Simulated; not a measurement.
**LaAs: how the settings move a single-point run**

How sensitive is a single-point run of LaAs to its settings? A reference run comes first, then five runs with altered input.

Program: an electronic-structure code. Level of theory: reference: DFT, PBEsol, plane waves, PAW. These are calculated values, not measurements.

5 further runs of the same task are left out: 1 for a known fault of the program, 4 that didn't finish.

## Step 1: The system as given

It takes space group Fm-3m (No. 225, cubic). The conventional cell has a = 6.204 Å, b = 6.204 Å, c = 6.204 Å, α = 90.00°, β = 90.00°, γ = 90.00°. La (site symmetry m-3m) has 6 As at 3.10 Å as nearest neighbours. As (site symmetry m-3m) is surrounded by 6 La at 3.10 Å.

As a file:

```cif
data_structure
_symmetry_space_group_name_H-M 'Fm-3m'
_symmetry_Int_Tables_number 225
_cell_length_a 6.2041
_cell_length_b 6.2041
_cell_length_c 6.2041
_cell_angle_alpha 90.000
_cell_angle_beta 90.000
_cell_angle_gamma 90.000
_cell_volume 238.80
loop_
_atom_site_label
_atom_site_type_symbol
_atom_site_symmetry_multiplicity
_atom_site_Wyckoff_symbol
_atom_site_fract_x
_atom_site_fract_y
_atom_site_fract_z
_atom_site_occupancy
La1 La 4 a 0.00000 0.00000 0.00000 1
As1 As 4 b 0.50000 0.00000 0.00000 1
```

## Step 2: The reference run

Contents of input.yaml:

```yaml
crystal:
  lattice:
    - [0.0, 3.1020290133, 3.1020290133]
    - [3.1020290133, 0.0, 3.1020290133]
    - [3.1020290133, 3.1020290133, 0.0]
  atoms:
    - { symbol: La, position: [0.0, 0.0, 0.0] }
    - { symbol: As, position: [0.5, 0.5, 0.5] }
kpoints:
  mp_grid: { grid: [6, 6, 6] }
hamiltonian:
  xc: pbesol
scf:
  occupations: { method: fermi_dirac, width: 0.02 }
  n_extra_bands: 4
output:
  forces: true
  stress: true
  eigenvalues: true
```

Command:

```bash
dft run input.yaml --threads 4 --pin off --max-ram 3686MiB --backend cpu --events-out ev --progress --plain --runs-dir out
```

Log, shortened:

```text
Warning: RAYON_NUM_THREADS=4 ignored (pool sized by the plan → 4); use --threads N
scf.n_extra_bands = 4 over 13 filled bands (N_el = 26.0): the run solves 17 bands
[...]
Pseudopotentials: kind: paw
Pseudopotential: La, paw, valence charge 11, recommended cutoff 420 eV (normal), La.paw
Pseudopotential: As, paw, valence charge 15, recommended cutoff 420 eV (normal), As.paw
Functional definition: PBEsol
[...]
Crystal: 2 atoms, lattice volume = 59.699 Å³
Basis set: ecut = 420 eV, 1211 PW (Γ), exchange–correlation on 60×60×60 points (8 copies of the dense FFT grid, shifted against one another)
Bands: 17, of which v1, the nominal top of the filled ones, is band 13 counted from 1 (12 counted from 0)
Symmetry: 48 space group operations
Space group: Fm-3m (ITA 225), of the structure as read, at distance tolerance 3.9e-5 Å
k-points: 16 of 216
[...]
SCF iter   1: F=—  HF=-10977.340173 eV  |F-HF|=—  |Δ(HF+E_count)|=         —  Δρ=1.78e-3  dr2=2.41e-3  ethr=1.77e-3  ⟨swp⟩=4.2  Hψ=1110  notcnv=0
[...]
SCF iter   6: F=-10977.338937 eV  HF=-10977.338937 eV  |F-HF|=5.73e-10  |Δ(HF+E_count)|=   2.30e-8  Δρ=2.66e-6  dr2=2.54e-9  ethr=1.48e-10  ⟨swp⟩=3.1  Hψ=1029  notcnv=0
[...]
SCF converged after 6 iterations
Free energy (F): -10977.338937 eV
[...]
E sigma→0 (E₀):  -10977.338923 eV
Entropy (-TS):   -0.000027 eV (-0.013 meV/atom)
Fermi energy:    9.498218 eV
[...]
--- Forces (eV/Å), atoms counted from 1 ---
  atom   1  La    -0.00000000     0.00000000    -0.00000000
  atom   2  As     0.00000000    -0.00000000     0.00000000
[...]
--- Stress (GPa, compression-positive) ---
       -2.901208      -0.000000      -0.000000
        0.000000      -2.901208      -0.000000
       -0.000000       0.000000      -2.901208
  P = ⅓ Tr σ = -2.9012 GPa (-29.012 kbar)
--- Band table (eV; the first three rows and the last of 16) ---
  k-point 0: bands = ["-24.4959", "-24.4959", "-24.4852", "-24.4852", "-24.4852", "-22.5920", "-6.1308", "-6.1308", "-6.1308", "-0.3162", "9.6130", "9.6130", "9.6130", "11.1336", "11.1336", "11.1336", "11.7724"]
[...]
```

Run time: 0.94 s. Hardware: 4 threads of an Arm CPU, shared host; peak memory 0.37 GiB.

## Step 3: Changed: ecutwfc 250

input.yaml, as its differences from that of step 2:

```diff
@@ -19 +19,3 @@
   eigenvalues: true
+basis:
+  ecutwfc: 250
```

Command:

```bash
dft run input.yaml --threads 4 --pin off --max-ram 3686MiB --backend cpu --events-out ev --progress --plain --runs-dir out
```

Log, shortened:

```text
Warning: basis.ecutwfc = 250 eV is below the records' recommended 420 eV, and the density's cutoff is lower with it unless basis.ecutrho_ratio is high enough to keep the records' density cutoff: compare with a run at a higher cutoff
Warning: RAYON_NUM_THREADS=4 ignored (pool sized by the plan → 4); use --threads N
scf.n_extra_bands = 4 over 13 filled bands (N_el = 26.0): the run solves 17 bands
[...]
Pseudopotentials: kind: paw
Pseudopotential: La, paw, valence charge 11, recommended cutoff 420 eV (normal), La.paw
Pseudopotential: As, paw, valence charge 15, recommended cutoff 420 eV (normal), As.paw
Functional definition: PBEsol
[...]
Crystal: 2 atoms, lattice volume = 59.699 Å³
Basis set: ecut = 250 eV, 531 PW (Γ), exchange–correlation on 48×48×48 points (8 copies of the dense FFT grid, shifted against one another)
Bands: 17, of which v1, the nominal top of the filled ones, is band 13 counted from 1 (12 counted from 0)
Symmetry: 48 space group operations
Space group: Fm-3m (ITA 225), of the structure as read, at distance tolerance 3.9e-5 Å
k-points: 16 of 216
[...]
SCF iter   1: F=—  HF=-10976.518257 eV  |F-HF|=—  |Δ(HF+E_count)|=         —  Δρ=5.08e-3  dr2=7.04e-3  ethr=1.77e-3  ⟨swp⟩=3.0  Hψ=1093  notcnv=0
[...]
SCF iter   7: F=-10976.438190 eV  HF=-10976.438190 eV  |F-HF|=1.02e-10  |Δ(HF+E_count)|=   1.59e-8  Δρ=6.62e-7  dr2=3.24e-10  ethr=1.45e-10  ⟨swp⟩=2.0  Hψ=798  notcnv=0
[...]
SCF converged after 7 iterations
Free energy (F): -10976.438190 eV
[...]
E sigma→0 (E₀):  -10976.438182 eV
Entropy (-TS):   -0.000016 eV (-0.008 meV/atom)
Fermi energy:    9.505243 eV
[...]
--- Forces (eV/Å), atoms counted from 1 ---
  atom   1  La    -0.00000000    -0.00000000    -0.00000000
  atom   2  As     0.00000000    -0.00000000     0.00000000
[...]
--- Stress (GPa, compression-positive) ---
       -2.913826       0.000000       0.000000
       -0.000000      -2.913826       0.000000
       -0.000000       0.000000      -2.913826
  P = ⅓ Tr σ = -2.9138 GPa (-29.138 kbar)
--- Band table (eV; the first three rows and the last of 16) ---
  k-point 0: bands = ["-25.4120", "-25.4120", "-25.4120", "-25.4112", "-25.4112", "-22.6566", "-6.1684", "-6.1684", "-6.1684", "-0.3420", "9.6376", "9.6376", "9.6376", "11.1230", "11.1230", "11.1230", "11.9342"]
[...]
```

Wall time 0.76 s (4 threads of an Arm CPU, shared host); peak memory 0.33 GiB.

Changing the cutoff moves the energy by +450.4 meV/atom. The lower cutoff gives the higher energy: the smaller basis describes the state less well. The log warns that the cutoff is under what these potentials recommend, so the shift is basis error.

## Step 4: Changing settings: occupations.method methfessel_paxton, occupations.width 0.5

input.yaml, as its differences from that of step 2:

```diff
@@ -13,3 +13,3 @@
 scf:
-  occupations: { method: fermi_dirac, width: 0.02 }
+  occupations: { method: methfessel_paxton, width: 0.5 }
   n_extra_bands: 4
```

Command:

```bash
dft run input.yaml --threads 4 --pin off --max-ram 3686MiB --backend cpu --events-out ev --progress --plain --runs-dir out
```

Log, shortened:

```text
Warning: RAYON_NUM_THREADS=4 ignored (pool sized by the plan → 4); use --threads N
scf.n_extra_bands = 4 over 13 filled bands (N_el = 26.0): the run solves 17 bands
[...]
Pseudopotentials: kind: paw
Pseudopotential: La, paw, valence charge 11, recommended cutoff 420 eV (normal), La.paw
Pseudopotential: As, paw, valence charge 15, recommended cutoff 420 eV (normal), As.paw
Functional definition: PBEsol
[...]
Crystal: 2 atoms, lattice volume = 59.699 Å³
Basis set: ecut = 420 eV, 1211 PW (Γ), exchange–correlation on 60×60×60 points (8 copies of the dense FFT grid, shifted against one another)
Bands: 17, of which v1, the nominal top of the filled ones, is band 13 counted from 1 (12 counted from 0)
Symmetry: 48 space group operations
Space group: Fm-3m (ITA 225), of the structure as read, at distance tolerance 3.9e-5 Å
k-points: 16 of 216
[...]
Free energy (F): -10977.332199 eV
[...]
E sigma→0 (E₀):  -10977.338048 eV
Entropy (-TS):   0.023395 eV (11.697 meV/atom)
Fermi energy:    9.519135 eV
Step filling:    the computed levels leave a gap of 0.2293 eV = 0.5 smearing widths at the electron count; against every level under it full and every level over it empty, smearing changes F+E_penalty+E_count by +6.738 meV and its σ→0 estimate by +0.889 meV
[...]
--- Forces (eV/Å), atoms counted from 1 ---
  atom   1  La    -0.00000000     0.00000000    -0.00000000
  atom   2  As     0.00000000     0.00000000     0.00000000
[...]
--- Stress (GPa, compression-positive) ---
       -2.973206       0.000000      -0.000000
       -0.000000      -2.973206      -0.000000
       -0.000000       0.000000      -2.973206
  P = ⅓ Tr σ = -2.9732 GPa (-29.732 kbar)
--- Band table (eV; the first three rows and the last of 16) ---
  k-point 0: bands = ["-24.4996", "-24.4996", "-24.4888", "-24.4888", "-24.4888", "-22.5939", "-6.1320", "-6.1320", "-6.1320", "-0.3177", "9.6114", "9.6114", "9.6114", "11.1335", "11.1335", "11.1335", "11.7683"]
[...]
```

Run time: 0.94 s. Hardware: 4 threads of an Arm CPU, shared host; peak memory 0.37 GiB.

Changing the smearing hardly moves the energy: +0.4 meV/atom.

## Step 5: Variant: symmetry.detect false

input.yaml, as its differences from that of step 2:

```diff
@@ -8,2 +8,3 @@
     - { symbol: As, position: [0.5, 0.5, 0.5] }
+  symmetry: { detect: false }
 kpoints:
```

Command:

```bash
dft run input.yaml --threads 4 --pin off --max-ram 3686MiB --backend cpu --events-out ev --progress --plain --runs-dir out
```

Log, shortened:

```text
Warning: RAYON_NUM_THREADS=4 ignored (pool sized by the plan → 4); use --threads N
scf.n_extra_bands = 4 over 13 filled bands (N_el = 26.0): the run solves 17 bands
[...]
Pseudopotentials: kind: paw
Pseudopotential: La, paw, valence charge 11, recommended cutoff 420 eV (normal), La.paw
Pseudopotential: As, paw, valence charge 15, recommended cutoff 420 eV (normal), As.paw
Functional definition: PBEsol
[...]
Crystal: 2 atoms, lattice volume = 59.699 Å³
Basis set: ecut = 420 eV, 1211 PW (Γ), exchange–correlation on 60×60×60 points (8 copies of the dense FFT grid, shifted against one another)
Bands: 17, of which v1, the nominal top of the filled ones, is band 13 counted from 1 (12 counted from 0)
Symmetry: 1 space group operations
k-points: 112 of 216 (time reversal used)
[...]
SCF iter   1: F=—  HF=-10977.340102 eV  |F-HF|=—  |Δ(HF+E_count)|=         —  Δρ=1.78e-3  dr2=2.40e-3  ethr=1.77e-3  ⟨swp⟩=4.2  Hψ=7785  notcnv=0
[...]
SCF iter   6: F=-10977.338937 eV  HF=-10977.338937 eV  |F-HF|=5.58e-10  |Δ(HF+E_count)|=   2.06e-8  Δρ=2.67e-6  dr2=2.48e-9  ethr=1.49e-10  ⟨swp⟩=3.0  Hψ=7188  notcnv=0
[...]
SCF converged after 6 iterations
Free energy (F): -10977.338937 eV
[...]
E sigma→0 (E₀):  -10977.338923 eV
Entropy (-TS):   -0.000027 eV (-0.013 meV/atom)
Fermi energy:    9.498218 eV
[...]
--- Forces (eV/Å), atoms counted from 1 ---
  atom   1  La     0.00000003     0.00000011    -0.00000009
  atom   2  As     0.00000007     0.00000006    -0.00000006
[...]
--- Stress (GPa, compression-positive) ---
       -2.901207       0.000000      -0.000000
        0.000000      -2.901207       0.000000
       -0.000000       0.000000      -2.901208
  P = ⅓ Tr σ = -2.9012 GPa (-29.012 kbar)
--- Band table (eV; the first three rows and the last of 112) ---
  k-point 0: bands = ["-24.4959", "-24.4959", "-24.4852", "-24.4852", "-24.4852", "-22.5920", "-6.1308", "-6.1308", "-6.1308", "-0.3162", "9.6130", "9.6130", "9.6130", "11.1336", "11.1336", "11.1336", "11.7724"]
[...]
```

It took 4.3 s on 4 threads of an Arm CPU, shared host; peak memory 0.49 GiB.

Energy and cycle count are those of the reference, so the change (use of symmetry) left the result and the number of cycles as they were.

## Step 6: Changing settings: mixing.ndim 30

input.yaml, as its differences from that of step 2:

```diff
@@ -15,2 +15,4 @@
   n_extra_bands: 4
+  mixing: { ndim: 30 }
+  max_iter: 80
 output:
```

Command:

```bash
dft run input.yaml --threads 4 --pin off --max-ram 3686MiB --backend cpu --events-out ev --progress --plain --runs-dir out
```

Log, shortened:

```text
Warning: RAYON_NUM_THREADS=4 ignored (pool sized by the plan → 4); use --threads N
scf.n_extra_bands = 4 over 13 filled bands (N_el = 26.0): the run solves 17 bands
[...]
Pseudopotentials: kind: paw
Pseudopotential: La, paw, valence charge 11, recommended cutoff 420 eV (normal), La.paw
Pseudopotential: As, paw, valence charge 15, recommended cutoff 420 eV (normal), As.paw
Functional definition: PBEsol
[...]
Crystal: 2 atoms, lattice volume = 59.699 Å³
Basis set: ecut = 420 eV, 1211 PW (Γ), exchange–correlation on 60×60×60 points (8 copies of the dense FFT grid, shifted against one another)
Bands: 17, of which v1, the nominal top of the filled ones, is band 13 counted from 1 (12 counted from 0)
Symmetry: 48 space group operations
Space group: Fm-3m (ITA 225), of the structure as read, at distance tolerance 3.9e-5 Å
k-points: 16 of 216
[...]
SCF iter   1: F=—  HF=-10977.340173 eV  |F-HF|=—  |Δ(HF+E_count)|=         —  Δρ=1.78e-3  dr2=2.41e-3  ethr=1.77e-3  ⟨swp⟩=4.2  Hψ=1110  notcnv=0
[...]
SCF iter   6: F=-10977.338937 eV  HF=-10977.338937 eV  |F-HF|=5.73e-10  |Δ(HF+E_count)|=   2.30e-8  Δρ=2.66e-6  dr2=2.54e-9  ethr=1.48e-10  ⟨swp⟩=3.1  Hψ=1029  notcnv=0
[...]
SCF converged after 6 iterations
Free energy (F): -10977.338937 eV
[...]
E sigma→0 (E₀):  -10977.338923 eV
Entropy (-TS):   -0.000027 eV (-0.013 meV/atom)
Fermi energy:    9.498218 eV
[...]
--- Forces (eV/Å), atoms counted from 1 ---
  atom   1  La    -0.00000000     0.00000000    -0.00000000
  atom   2  As     0.00000000    -0.00000000     0.00000000
[...]
--- Stress (GPa, compression-positive) ---
       -2.901208      -0.000000      -0.000000
        0.000000      -2.901208      -0.000000
       -0.000000       0.000000      -2.901208
  P = ⅓ Tr σ = -2.9012 GPa (-29.012 kbar)
--- Band table (eV; the first three rows and the last of 16) ---
  k-point 0: bands = ["-24.4959", "-24.4959", "-24.4852", "-24.4852", "-24.4852", "-22.5920", "-6.1308", "-6.1308", "-6.1308", "-0.3162", "9.6130", "9.6130", "9.6130", "11.1336", "11.1336", "11.1336", "11.7724"]
[...]
```

Wall time 0.95 s (4 threads of an Arm CPU, shared host); peak memory 0.37 GiB.

Energy and cycle count are those of the reference, so the change (mixing) left the result and the number of cycles as they were.

## Step 7: Changing settings: mp_grid.grid [8, 8, 1]

input.yaml, as its differences from that of step 2:

```diff
@@ -9,3 +9,3 @@
 kpoints:
-  mp_grid: { grid: [6, 6, 6] }
+  mp_grid: { grid: [8, 8, 1] }
 hamiltonian:
```

Command:

```bash
dft run input.yaml --threads 4 --pin off --max-ram 3686MiB --backend cpu --events-out ev --progress --plain --runs-dir out
```

Log, shortened:

```text
Warning: crystal.symmetry: narrowed to the stabiliser of the k-point mesh — unitary ops 48 → 8; excluded 40 operations that carry a point of the 8×8×1 mesh (shift [0, 0, 0]) off the mesh (the run samples exactly the mesh kpoints.mp_grid names, as under crystal.symmetry.detect: false, and [...]
Warning: RAYON_NUM_THREADS=4 ignored (pool sized by the plan → 4); use --threads N
scf.n_extra_bands = 4 over 13 filled bands (N_el = 26.0): the run solves 17 bands
[...]
Pseudopotentials: kind: paw
Pseudopotential: La, paw, valence charge 11, recommended cutoff 420 eV (normal), La.paw
Pseudopotential: As, paw, valence charge 15, recommended cutoff 420 eV (normal), As.paw
Functional definition: PBEsol
[...]
Crystal: 2 atoms, lattice volume = 59.699 Å³
Basis set: ecut = 420 eV, 1211 PW (Γ), exchange–correlation on 60×60×60 points (8 copies of the dense FFT grid, shifted against one another)
Bands: 17, of which v1, the nominal top of the filled ones, is band 13 counted from 1 (12 counted from 0)
Symmetry: 8 space group operations
k-points: 21 of 64
[...]
SCF iter   1: F=—  HF=-10976.723695 eV  |F-HF|=—  |Δ(HF+E_count)|=         —  Δρ=1.22e-2  dr2=1.38e-1  ethr=1.77e-3  ⟨swp⟩=4.2  Hψ=1462  notcnv=0
[...]
SCF iter   8: F=-10976.704105 eV  HF=-10976.704105 eV  |F-HF|=9.28e-11  |Δ(HF+E_count)|=   4.40e-8  Δρ=2.21e-6  dr2=3.20e-9  ethr=3.85e-10  ⟨swp⟩=6.1  Hψ=1676  notcnv=0
[...]
SCF converged after 8 iterations
Free energy (F): -10976.704105 eV
[...]
E sigma→0 (E₀):  -10976.703286 eV
Entropy (-TS):   -0.001637 eV (-0.819 meV/atom)
Fermi energy:    9.670685 eV
[...]
--- Forces (eV/Å), atoms counted from 1 ---
  atom   1  La    -0.00000000    -0.00000000     0.00000000
  atom   2  As     0.00000000     0.00000000    -0.00000000
[...]
--- Stress (GPa, compression-positive) ---
       -2.380307      12.030776       0.000000
       12.030776      -2.380307      -0.000000
        0.000000      -0.000000      -1.793313
  P = ⅓ Tr σ = -2.1846 GPa (-21.846 kbar)
--- Band table (eV; the first three rows and the last of 21) ---
  k-point 0: bands = ["-24.3557", "-24.3494", "-24.3051", "-24.2957", "-24.2831", "-22.4317", "-6.0687", "-6.0406", "-5.8921", "-0.2262", "9.6478", "9.6824", "9.7894", "11.1239", "11.1988", "11.2775", "11.9720"]
[...]
```

Run time: 1.2 s. Hardware: 4 threads of an Arm CPU, shared host; peak memory 0.38 GiB.

Changing the k-point mesh moves the energy by +317.4 meV/atom, and the pressure goes from -2.9 to -2.2 GPa. Sampling errors of the energy have no fixed sign.

## Step 8: Comparison

| run | ending | energy change | pressure (GPa) | gap (eV) | force (eV/Å) | cycles | time |
| --- | --- | --- | --- | --- | --- | --- | --- |
| reference | converged | 0 | -2.9 | 0.00 | 0.00 | 6 | 0.94 s |
| 1: ecutwfc 250 | converged | +450.4 meV/atom | -2.9 | 0.00 | 0.00 | 7 | 0.76 s |
| 2: occupations.method methfessel_paxton, occupations.width 0.5 | converged | +0.4 meV/atom (σ→0) | -3.0 | 0.00 | 0.00 | 6 | 0.94 s |
| 3: symmetry.detect false | converged | 0.0 meV/atom | -2.9 | 0.00 | 0.00 | 6 | 4.3 s |
| 4: mixing.ndim 30 | converged | 0.0 meV/atom | -2.9 | 0.00 | 0.00 | 6 | 0.95 s |
| 5: mp_grid.grid [8, 8, 1] | converged | +317.4 meV/atom | -2.2 | 0.00 | 0.00 | 8 | 1.2 s |

Residual by cycle in the longest SCF loop of each run; runs are numbered as in the table. The quantity is the density residual dr2, in eV.

| cycle | reference | run 1 | run 2 | run 3 | run 4 | run 5 |
| --- | --- | --- | --- | --- | --- | --- |
| 1 | 0.00241 | 0.00704 | 0.00277 | 0.0024 | 0.00241 | 0.138 |
| 2 | 2.2e-4 | 0.00743 | 8.9e-4 | 2.2e-4 | 2.2e-4 | 0.0239 |
| 3 | 7.3e-5 | 0.00405 | 1.7e-4 | 7.5e-5 | 7.3e-5 | 0.0129 |
| 4 | 8.6e-6 | 2.1e-4 | 7.5e-6 | 8.3e-6 | 8.6e-6 | 8.9e-4 |
| 5 | 3.9e-8 | 5.6e-6 | 5.9e-7 | 3.9e-8 | 3.9e-8 | 2.7e-5 |
| 6 | 2.5e-9 | 3.8e-8 | 6.8e-8 | 2.5e-9 | 2.5e-9 | 3.1e-6 |
| 7 | - | 3.2e-10 | - | - | - | 1.2e-7 |
| 8 | - | - | - | - | - | 3.2e-9 |

Run 1 ran under the cutoff that the potentials recommend, as the log warns, so basis error is mixed into its values, and swamps them where the cutoff is far short. Of the variants the dearest is «symmetry.detect false» (4.3 s), the cheapest «ecutwfc 250» (0.76 s), on a shared host.
